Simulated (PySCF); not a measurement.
# PBE0/STO-3G run of SbH2Cl (SMILES [H][Sb]([H])[Cl])

Aim: the vertical ionisation energy of SbH2Cl at PBE0/STO-3G, from 2 runs. Input form: a Python script.

The calculation is run with PySCF 2.14.0.

6 further runs of the same task are left out: 6 set aside as unsound or not needed.

**1. The system as given**

SbH2Cl has 4 atoms, charge 0, and is taken as a singlet. SMILES: `[H][Sb]([H])[Cl]`. Geometry: a GFN2-xTB relaxation, a rough one for these elements and not checked as a minimum.

Bond lengths: Sb1–Cl4 2.339 Å, Sb1–H2 1.703 Å, Sb1–H3 1.703 Å. Angles: H2–Sb1–Cl4 92.2°, H3–Sb1–Cl4 92.3°, H2–Sb1–H3 87.7°.

**2. A single-point energy at PBE0/STO-3G**

Input file input.xyz:

```xyz
4
ClH2Sb
Sb     0.057890     0.113810     0.814180
H      1.451710     0.120940    -0.163880
H     -0.570030     1.338380    -0.188270
Cl    -0.939570    -1.573130    -0.462030
```

Input file input.py:

```python
from pyscf import gto, dft

molecule = gto.Mole()
molecule.atom = 'input.xyz'
molecule.spin = 0
molecule.verbose = 3
molecule.charge = 0
molecule.basis = 'sto-3g'
molecule.max_memory = 1860
molecule.build()

mf = dft.RKS(molecule, xc='pbe0')
mf.grids.level = 5
mf.conv_tol = 1e-10
mf.kernel()
if not mf.converged:
    mf = mf.newton().run(mf.mo_coeff, mf.mo_occ)

etot = mf.e_tot
print('Final energy', etot)
```

Command:

```
$ OMP_NUM_THREADS=1 python input.py
```

Standard output:

```text
converged SCF energy = -6709.43481079383
Final energy -6709.434810793832
```

It took 4.5 s on 1 thread of Arm Neoverse V1, shared host; peak memory 0.27 GiB.

**3. The doublet cation, same level**

Input file job.py:

```python
from pyscf import gto, dft

mol = gto.Mole()
mol.atom = '''
Sb     0.057890     0.113810     0.814180
H      1.451710     0.120940    -0.163880
H     -0.570030     1.338380    -0.188270
Cl    -0.939570    -1.573130    -0.462030
'''
mol.basis = 'sto-3g'
mol.max_memory = 1860
mol.verbose = 3
mol.charge = 1
mol.spin = 1
mol.build()

ks = dft.UKS(mol, xc='pbe0')
ks.grids.level = 5
ks.conv_tol = 1e-10
ks.kernel()
if not ks.converged:
    ks = ks.newton().run(ks.mo_coeff, ks.mo_occ)

e_final = ks.e_tot
print('E = %.10f Eh' % e_final)
```

Command:

```
$ OMP_NUM_THREADS=1 python job.py
```

Standard output:

```text
WARN: HOMO -0.534902976170424 >= LUMO -0.534902976170448

converged SCF energy = -6709.13874434774  <S^2> = 0.75237978  2S+1 = 2.0023784
E = -6709.1387443477 Eh
```

Wall time 8.1 s (1 thread of Arm Neoverse V1, shared host); peak memory 0.28 GiB.

**4. What came out**

Level: PBE0/STO-3G.

| quantity | value |
| --- | --- |
| singlet SbH2Cl: total energy | -6709.43481 Eh |
| singlet SbH2Cl: dipole moment | 2.64 D |
| singlet SbH2Cl: HOMO energy | -5.25 eV |
| singlet SbH2Cl: LUMO energy | 1.63 eV |
| singlet SbH2Cl: HOMO–LUMO gap | 6.88 eV |
| doublet cation: total energy | -6709.13874 Eh |
| doublet cation: HOMO energy (highest over α and β) | -13.72 eV |
| doublet cation: LUMO energy (lowest over α and β) | -10.80 eV |
| doublet cation: ⟨S²⟩ | 0.752 |
| vertical ionisation energy (to the doublet cation) | 8.056 eV |

In words: The vertical ionisation energy comes to 8.06 eV (777 kJ/mol). −ε(HOMO) before ionisation, 5.25 eV, is 2.81 eV below this ionisation energy. In a minimal basis such a difference can be off by several eV, whatever the method. Mulliken charges (singlet SbH2Cl) run from -0.34 on Cl4 to +0.50 on Sb1; they depend strongly on the basis. Relativity is left out (singlet SbH2Cl) although the molecule holds a heavy atom. Relativity is left out (doublet cation) although the molecule holds a heavy atom.
